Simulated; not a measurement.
# Ac³⁺ in [Hg] 6p4 7p2: an all-electron calculation

Wanted: eigenvalues, radial structure and energy terms of the actinium ion Ac3+.

Method: scalar-relativistic Kohn-Sham, BLYP, spin-polarised, spherical densities, finite nucleus; open shells are filled with parallel spins first. Code: a radial shooting solver on a logarithmic mesh, Libxc functionals.

## (1) The system

```
element            : actinium (Z = 89)
charge             : +3
electrons          : 86
configuration      : [Hg] 6p4 7p2
nuclear rms radius : 5.6697 fm
```

The outer shells:

Ac³⁺
```
[Hg] core
6p [↑↓][↑ ][↑ ]
7p [↑ ][↑ ][  ]
```

In the logs a row gives level, spin channel, occupation and eigenvalue; Etot, Ekin, Encl (electron-nucleus), Eh (Hartree) and Exc are energies, all in hartree; err is the last residual, it the number of iterations.

## (2) The calculation

The run's settings:

```text
Z 89
configuration [Hg] 6p4 7p2
relativity scalar-relativistic
functional b88,lyp
spin polarised
nucleus finite rms 5.6697 fm
c 137.035999084
```

What it wrote:

```text
1s      1   1.0000       -3933.38009123
2s      1   1.0000        -727.24400359
2p      1   3.0000        -611.31297809
3s      1   1.0000        -182.28238783
3p      1   3.0000        -149.79754876
3d      1   5.0000        -120.06812565
4s      1   1.0000         -46.20486294
4p      1   3.0000         -35.57367294
4d      1   5.0000         -24.35487170
4f      1   7.0000         -12.28418759
5s      1   1.0000         -10.86866966
5p      1   3.0000          -7.65386459
5d      1   5.0000          -4.15587555
6s      1   1.0000          -2.65114659
6p      1   3.0000          -1.83860674
7p      1   2.0000          -0.70611516
1s      2   1.0000       -3933.37637000
2s      2   1.0000        -727.24223476
2p      2   3.0000        -611.31015014
3s      2   1.0000        -182.28008090
3p      2   3.0000        -149.79497379
3d      2   5.0000        -120.06567318
4s      2   1.0000         -46.20101171
4p      2   3.0000         -35.56964170
4d      2   5.0000         -24.35044464
4f      2   7.0000         -12.27948949
5s      2   1.0000         -10.85870142
5p      2   3.0000          -7.64391339
5d      2   5.0000          -4.13996666
6s      2   1.0000          -2.59244651
6p      2   1.0000          -1.77737281
7p      2   0.0000          -0.64883681
Etot -25689.3974464895
Ekin 29789.58657907039
Encl -64562.4467268264
Eh 9528.172722414914
Exc -444.71002114840826
err 4.88425862688342e-09
it 15
```

## (3) Radial structure

Sizes of the orbitals, from the radial functions (bohr):

| level | occupation | energy (eV) | <r> | outermost maximum (interpolated) | 90 % within | nodes |
| --- | --- | --- | --- | --- | --- | --- |
| 1s up | 1 | -107033 | 0.01433 | 0.00862 | 0.0264 | 0 |
| 1s down | 1 | -107033 | 0.01433 | 0.00862 | 0.0264 | 0 |
| 2s up | 1 | -19789.3 | 0.06021 | 0.0508 | 0.0939 | 1 |
| 2s down | 1 | -19789.3 | 0.06021 | 0.0508 | 0.0939 | 1 |
| 2p up | 3 | -16634.7 | 0.05562 | 0.0430 | 0.0909 | 0 |
| 2p down | 3 | -16634.6 | 0.05562 | 0.0430 | 0.0909 | 0 |
| 3s up | 1 | -4960.2 | 0.1553 | 0.144 | 0.228 | 2 |
| 3s down | 1 | -4960.1 | 0.1553 | 0.144 | 0.228 | 2 |
| 3p up | 3 | -4076.2 | 0.1588 | 0.145 | 0.238 | 1 |
| 3p down | 3 | -4076.1 | 0.1588 | 0.145 | 0.237 | 1 |
| 3d up | 5 | -3267.2 | 0.1442 | 0.119 | 0.223 | 0 |
| 3d down | 5 | -3267.2 | 0.1442 | 0.119 | 0.223 | 0 |
| 4s up | 1 | -1257.3 | 0.3378 | 0.320 | 0.483 | 3 |
| 4s down | 1 | -1257.2 | 0.3378 | 0.320 | 0.483 | 3 |
| 4p up | 3 | -968.01 | 0.3625 | 0.341 | 0.524 | 2 |
| 4p down | 3 | -967.90 | 0.3625 | 0.341 | 0.524 | 2 |
| 4d up | 5 | -662.73 | 0.3773 | 0.345 | 0.559 | 1 |
| 4d down | 5 | -662.61 | 0.3773 | 0.345 | 0.559 | 1 |
| 4f up | 7 | -334.27 | 0.3787 | 0.302 | 0.590 | 0 |
| 4f down | 7 | -334.14 | 0.3786 | 0.302 | 0.590 | 0 |
| 5s up | 1 | -295.75 | 0.7138 | 0.674 | 1.01 | 4 |
| 5s down | 1 | -295.48 | 0.7137 | 0.674 | 1.01 | 4 |
| 5p up | 3 | -208.27 | 0.8039 | 0.748 | 1.15 | 3 |
| 5p down | 3 | -208.00 | 0.8034 | 0.748 | 1.14 | 3 |
| 5d up | 5 | -113.09 | 0.9579 | 0.856 | 1.40 | 2 |
| 5d down | 5 | -112.65 | 0.9546 | 0.856 | 1.39 | 2 |
| 6s up | 1 | -72.141 | 1.556 | 1.45 | 2.19 | 5 |
| 6s down | 1 | -70.544 | 1.553 | 1.44 | 2.19 | 5 |
| 6p up | 3 | -50.031 | 1.847 | 1.70 | 2.62 | 4 |
| 6p down | 1 | -48.365 | 1.855 | 1.70 | 2.64 | 4 |
| 7p up | 2 | -19.214 | 3.872 | 3.72 | 5.37 | 5 |

The radial density on a logarithmic grid:

| r (bohr) | 4πr²ρ (e/bohr) |
| --- | --- |
| 0.000775 | 13.09 |
| 0.00124 | 24.74 |
| 0.00199 | 44.34 |
| 0.00319 | 73.14 |
| 0.00516 | 106.5 |
| 0.00827 | 126.5 |
| 0.0133 | 119.5 |
| 0.0214 | 115.4 |
| 0.0343 | 158.6 |
| 0.0551 | 162.3 |
| 0.0883 | 140.6 |
| 0.143 | 156.3 |
| 0.229 | 99.16 |
| 0.367 | 103.7 |
| 0.593 | 39.09 |
| 0.950 | 23.38 |
| 1.52 | 7.959 |
| 2.44 | 1.769 |
| 3.95 | 0.8154 |
| 6.33 | 0.07827 |

Radial Coulomb (F) and exchange (G) integrals, eV:

| integral | shells | value |
| --- | --- | --- |
| F0 | 7p, 7p | 6.306 |
| F2 | 7p, 7p | 3.522 |
| F0 | 7p, 6p | 7.689 |
| F2 | 7p, 6p | 2.444 |
| G0 | 7p, 6p | 0.444 |
| G2 | 7p, 6p | 0.645 |
| F0 | 7p, 6s | 7.872 |
| G1 | 7p, 6s | 0.812 |
| F0 | 7p, 5d | 8.233 |
| F2 | 7p, 5d | 1.360 |

X-ray form factor f at sin θ/λ (1/Å): 0.05: 84.70, 0.15: 77.86, 0.25: 70.34, 0.4: 59.58, 0.6: 48.50, 1: 33.86, 1.5: 22.94.

## (4) What came out

| quantity | value |
| --- | --- |
| total energy | -25689.3974 hartree |
| exchange-correlation share of it | 1.73 % |
| −T/E | 1.1596 |
| highest occupied level | 7p up, -19.214 eV |
| most extended occupied level | 7p up, <r> = 3.87 bohr |
| radius at density 0.001 e/bohr³ | 5.15 bohr |
| maxima of the radial density | 4 |

What this shows: The radial density shows 4 maxima for 7 occupied principal shells; where shells overlap, one shows as a shoulder or not at all. Relativity lifts −T/E to 1.160. This is not the tabulated ground configuration, so its levels and sizes aren't those of the ground state, and no measured value stands beside it.

Cost: the run behind this needed 0.34 s (wall time) on one thread (processor not recorded).
